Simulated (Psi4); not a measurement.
# doublet AlHSClF− at 3 levels

We compute a comparison of 3 runs (UHF/STO-3G, UHF/3-21G, UHSE06/6-311+G**) of doublet AlHSClF−. 

Program for the calculation: Psi4 1.11.

### Step 1. Starting point

AlHSClF− has 5 atoms, charge -1, and is taken as a doublet. SMILES of the parent species: `[F][Al]([SH])[Cl]`. The coordinates come from a PBE0-D4/def2-TZVP relaxation. This is one conformer, not always the lowest. That shape belongs to the parent species and isn't relaxed for this state.

Bond lengths: F1–Al2 1.637 Å, Al2–S3 2.155 Å, Al2–Cl4 2.076 Å, S3–H5 1.345 Å. Angles: F1–Al2–S3 118.4°, F1–Al2–Cl4 119.2°, S3–Al2–Cl4 122.4°, Al2–S3–H5 91.8°.

### Step 2. Energy and forces at UHF/STO-3G (run 1)

File run.py:

```python
import psi4

psi4.set_memory('1600 MB')
psi4.set_num_threads(1)
psi4.core.set_output_file('psi4.out', False)

m = psi4.geometry("""
-1 2
F     -1.074800    -1.532300     1.120000
Al    -0.434500    -0.368700     0.162600
S      1.608200     0.228100     0.503500
Cl    -1.607500     0.476200    -1.328000
H      1.558300     1.123100    -0.499600
symmetry c1
""")

psi4.set_options({
    'basis': 'STO-3G',
    'reference': 'uhf',
    'puream': True,
    'e_convergence': 1e-09,
    'd_convergence': 1e-08,
    'scf_type': 'pk',
    'maxiter': 200,
})

result, w = psi4.gradient('scf', molecule=m, return_wfn=True)
psi4.oeprop(w, 'DIPOLE', 'LOWDIN_CHARGES', 'QUADRUPOLE', title='SCF')
print('gradient / Eh bohr^-1')
print(result.np.round(6))
print(f'energy = {w.energy():.10f} Eh')
```

Launch:

```
$ python run.py
```

psi4.out:

```text
[...]
  Running in c1 symmetry.
[...]
  Nuclear repulsion =  245.379343653632503
[...]
  Multiplicity = 2
[...]
  Nalpha       = 29
  Nbeta        = 28
[...]
    Number of basis functions: 33
[...]
   @UHF iter   1: -1185.19404395645870   -1.73920e+00   8.59695e-03 ADIIS/DIIS
[...]
   @UHF iter  16: -1185.28237847674382   -1.13687e-12   4.39303e-09 DIIS
[...]
   @S^2 Observed:                7.566726197E-01
[...]
  @UHF Final Energy: -1185.28237847674382
   => Energetics <=
    Nuclear Repulsion Energy =            245.3793436536325032
    One-Electron Energy =               -2159.7023102097045921
    Two-Electron Energy =                 729.0405880793282449
    Total Energy =                      -1185.2823784767438156
  UHF NO Occupations:
  HONO-2 :   27  A 1.9987875
  HONO-1 :   28  A 1.9985270
[...]
  -Total Gradient:
     Atom            X                  Y                   Z
    ------   -----------------  -----------------  -----------------
       1        0.007145809898     0.018957168157    -0.017325002173
       2       -0.011501330434     0.037108806928    -0.045712181045
       3       -0.072376124619    -0.021704831302    -0.011532569636
       4        0.076456376381    -0.043732810429     0.084692024372
       5        0.000275268799     0.009371666652    -0.010122271486
[...]
 Multipole Moments:
 ------------------------------------------------------------------------------------
     Multipole            Electronic (a.u.)      Nuclear  (a.u.)        Total (a.u.)
 ------------------------------------------------------------------------------------
 L = 1.  Multiply by 2.5417464519 to convert [e a0] to [Debye]
 Dipole X            :         -3.6977344            3.8260169            0.1282824
 Dipole Y            :         -2.5111697            2.1867466           -0.3244231
 Dipole Z            :          0.9474735           -0.5295705            0.4179029
 Magnitude           :                                                    0.5443800
 L = 2.  Multiply by 1.3450342976 to convert [e a0^2] to [Debye ang]
 Quadrupole XX       :       -384.1311119          344.4275425          -39.7035694
 Quadrupole XY       :        -36.5607670           35.6572142           -0.9035528
[...]
```

On the terminal:

```text
Memory set to   1.490 GiB by Python driver.
  Threads set to 1 by Python driver.
gradient / Eh bohr^-1
[[ 0.007146  0.018957 -0.017325]
 [-0.011501  0.037109 -0.045712]
 [-0.072376 -0.021705 -0.011533]
 [ 0.076456 -0.043733  0.084692]
 [ 0.000275  0.009372 -0.010122]]
energy = -1185.2823784767 Eh
```

Wall time 2.5 s (1 thread of Intel Xeon Platinum 8259CL at 2.50GHz (Skylake/Cascade Lake), shared host); peak memory 0.18 GiB.

### Step 3. The energy at UHF/3-21G (run 2)

File calc.inp:

```
memory 1600 mb

molecule molecule1 {
  -1 2
  F     -2.03107764    -2.89562734     2.11649326
  Al    -0.82108600    -0.69674202     0.30726947
  S      3.03905755     0.43104653     0.95147710
  Cl    -3.03773475     0.89988758    -2.50955629
  H      2.94476022     2.12235141    -0.94410717
  units au
  symmetry c1
}

set {
  basis 3-21G
  reference uhf
  puream true
  e_convergence 1e-09
  d_convergence 1e-08
  scf_type pk
  maxiter 200
}

E, wfn = energy('hf', return_wfn=True)
oeprop(wfn, 'MAYER_INDICES', 'LOWDIN_CHARGES', 'WIBERG_LOWDIN_INDICES')
print_variables()
```

Launch:

```
$ psi4 calc.inp calc.out -n 1
```

calc.out:

```text
[...]
  Running in c1 symmetry.
[...]
  Nuclear repulsion =  245.379343848704963
[...]
  Multiplicity = 2
[...]
  Nalpha       = 29
  Nbeta        = 28
[...]
    Number of basis functions: 50
[...]
   @UHF iter   1: -1192.97253944206591   -5.98560e-01   8.92603e-03 ADIIS/DIIS
[...]
   @UHF iter  18: -1193.07288095932790   -3.41061e-12   8.12379e-09 DIIS
[...]
   @S^2 Observed:                7.563351307E-01
[...]
    Orbital Energies [Eh]
    ---------------------
    Alpha Occupied:
       1A   -103.897628     2A    -91.116360     3A    -57.927181
       4A    -25.926357     5A    -10.294650     6A     -8.720283
       7A     -7.758742     8A     -7.753080     9A     -7.752906
      10A     -6.394968    11A     -6.393594    12A     -6.388881
      13A     -4.737896    14A     -3.039769    15A     -3.038230
      16A     -3.036100    17A     -1.345227    18A     -0.911221
      19A     -0.805449    20A     -0.482244    21A     -0.426405
      22A     -0.419373    23A     -0.374515    24A     -0.362675
      25A     -0.296936    26A     -0.290442    27A     -0.269177
      28A     -0.216270    29A      0.034890
    Alpha Virtual:
[...]
  @UHF Final Energy: -1193.07288095932790
   => Energetics <=
    Nuclear Repulsion Energy =            245.3793438487049627
    One-Electron Energy =               -2156.3504359187600130
    Two-Electron Energy =                 717.8982111107268338
    Total Energy =                      -1193.0728809593281312
  UHF NO Occupations:
  HONO-2 :   27  A 1.9991169
  HONO-1 :   28  A 1.9982334
[...]
 Multipole Moments:
 ------------------------------------------------------------------------------------
     Multipole            Electronic (a.u.)      Nuclear  (a.u.)        Total (a.u.)
 ------------------------------------------------------------------------------------
 L = 1.  Multiply by 2.5417464519 to convert [e a0] to [Debye]
 Dipole X            :         -3.8698568            3.8260169           -0.0438399
 Dipole Y            :         -2.1268614            2.1867466            0.0598853
 Dipole Z            :          0.4468580           -0.5295705           -0.0827125
 Magnitude           :                                                    0.1111284
[...]
```

It took 2.5 s on 1 thread of Intel Xeon Platinum 8259CL at 2.50GHz (Skylake/Cascade Lake), shared host; peak memory 0.19 GiB.

### Step 4. A single-point energy at UHSE06/6-311+G(d,p) (run 3)

File alclfhs.xyz:

```xyz
5
AlClFHS
F     -1.074800    -1.532300     1.120000
Al    -0.434500    -0.368700     0.162600
S      1.608200     0.228100     0.503500
Cl    -1.607500     0.476200    -1.328000
H      1.558300     1.123100    -0.499600
```

File calc.py:

```python
import psi4

psi4.set_memory('1600 MB')
psi4.set_num_threads(1)
psi4.set_output_file('psi4.out', False)

with open('alclfhs.xyz') as f:
    atoms = ''.join(f.readlines()[2:])
molecule = psi4.geometry('-1 2\n' + atoms + 'symmetry c1\nno_reorient\nno_com')

psi4.set_options({
    'basis': '6-311+G**',
    'reference': 'uks',
    'puream': True,
    'e_convergence': 1e-09,
    'd_convergence': 1e-08,
    'scf_type': 'pk',
    'dft_radial_points': 99,
    'dft_spherical_points': 590,
    'maxiter': 200,
})

energy_value, wavefunction = psi4.energy("hse06", return_wfn=True)
psi4.oeprop(wavefunction, "MULLIKEN_CHARGES", "WIBERG_LOWDIN_INDICES", "MAYER_INDICES", title="HSE06")
print(f'hse06 energy: {energy_value:.10f} Eh')
for k, v in sorted(psi4.core.scalar_variables().items()):
    print(f'{k:45s} {v:18.10f}')
```

Launch:

```
$ python calc.py
```

psi4.out:

```text
[...]
  Running in c1 symmetry.
[...]
  Nuclear repulsion =  245.379343653632503
[...]
  Multiplicity = 2
[...]
  Nalpha       = 29
  Nbeta        = 28
[...]
    Number of basis functions: 118
[...]
   @UKS iter   1: -1200.80229886213692   -2.14289e-01   6.99242e-03 DIIS/ADIIS
[...]
   @UKS iter  14: -1201.07651582975768    1.45064e-10   4.62172e-09 DIIS
[...]
   @S^2 Observed:                7.523754478E-01
[...]
  @UKS Final Energy: -1201.07651582975768
   => Energetics <=
    Nuclear Repulsion Energy =            245.3793436536325032
    One-Electron Energy =               -2161.8563226644328097
    Two-Electron Energy =                 779.2140869100592226
    DFT Exchange-Correlation Energy =     -63.8136237290167330
    Empirical Dispersion Energy =           0.0000000000000000
    VV10 Nonlocal Energy =                  0.0000000000000000
    Total Energy =                      -1201.0765158297576818
[...]
 Multipole Moments:
 ------------------------------------------------------------------------------------
     Multipole            Electronic (a.u.)      Nuclear  (a.u.)        Total (a.u.)
 ------------------------------------------------------------------------------------
 L = 1.  Multiply by 2.5417464519 to convert [e a0] to [Debye]
 Dipole X            :         29.5383919          -29.0256264            0.5127655
 Dipole Y            :         11.3136768          -10.8011076            0.5125691
 Dipole Z            :          5.0826446           -5.3399881           -0.2573434
 Magnitude           :                                                    0.7693382
[...]
  Mulliken Charges: (a.u.)
   Center  Symbol    Alpha    Beta     Spin     Total
       1     F     4.54755  4.67313 -0.12558 -0.22069
       2    AL     9.20511  6.11384  3.09126 -2.31895
       3     S     6.95493  8.12621 -1.17128  0.91886
       4    CL     7.80287  8.62315 -0.82028  0.57399
       5     H     0.48954  0.46366  0.02588  0.04679
   Total alpha = 29.00000, Total beta = 28.00000, Total charge = -1.00000
  Mayer Bond Indices:
  Total Bond Index:
[...]
```

Standard output:

```text
Memory set to   1.490 GiB by Python driver.
  Threads set to 1 by Python driver.
hse06 energy: -1201.0765158298 Eh
CURRENT ENERGY                                  -1201.0765158298
CURRENT REFERENCE ENERGY                        -1201.0765158298
DD SOLVATION ENERGY                                 0.0000000000
DFT FUNCTIONAL TOTAL ENERGY                     -1201.0765158298
DFT TOTAL ENERGY                                -1201.0765158298
DFT VV10 ENERGY                                     0.0000000000
DFT XC ENERGY                                     -63.8136237290
GRID ELECTRONS ALPHA                               29.0000003194
GRID ELECTRONS BETA                                28.0000003829
GRID ELECTRONS TOTAL                               57.0000007023
NUCLEAR REPULSION ENERGY                          245.3793436536
ONE-ELECTRON ENERGY                             -2161.8563226644
PCM POLARIZATION ENERGY                             0.0000000000
PE ENERGY                                           0.0000000000
SCF ITERATION ENERGY                            -1201.0765158298
SCF ITERATIONS                                     14.0000000000
SCF TOTAL ENERGY                                -1201.0765158298
TWO-ELECTRON ENERGY                               779.2140869101
XC GRID RADIAL POINTS                              99.0000000000
XC GRID SPHERICAL POINTS                          590.0000000000
XC GRID TOTAL POINTS                           282168.0000000000
```

Run time: 64 s. Hardware: 1 thread of Intel Xeon Platinum 8259CL at 2.50GHz (Skylake/Cascade Lake), shared host; peak memory 0.88 GiB.

### Step 5. Overview of the runs

| run | level | task | integration grid | energy (Eh) | HOMO energy (eV) | LUMO energy (eV) | ⟨S²⟩ | wall time |
| --- | --- | --- | --- | --- | --- | --- | --- | --- |
| 1 | UHF/STO-3G | gradient | – | -1185.282378 | 7.40 | 15.35 | 0.757 | 2.5 s |
| 2 | UHF/3-21G | energy | – | -1193.072881 | 0.95 | 6.29 | 0.756 | 2.5 s |
| 3 | UHSE06/6-311+G** | energy | 99 radial × 590 angular | -1201.076516 | 1.54 | 2.45 | 0.752 | 64 s |

### Step 6. What came out

```
                                 quantity           value
                      run 3: total energy  -1201.07652 Eh
run 3: HOMO energy (highest over α and β)         1.54 eV
 run 3: LUMO energy (lowest over α and β)         2.45 eV
                              run 3: ⟨S²⟩           0.752
```

**Reading.** In runs 1, 2, 3 the HOMO lies above zero, so the outermost electron may be held by the basis alone. In run 1 the basis is minimal, so the values are rough. All runs together took 69 s, the longest 64 s.
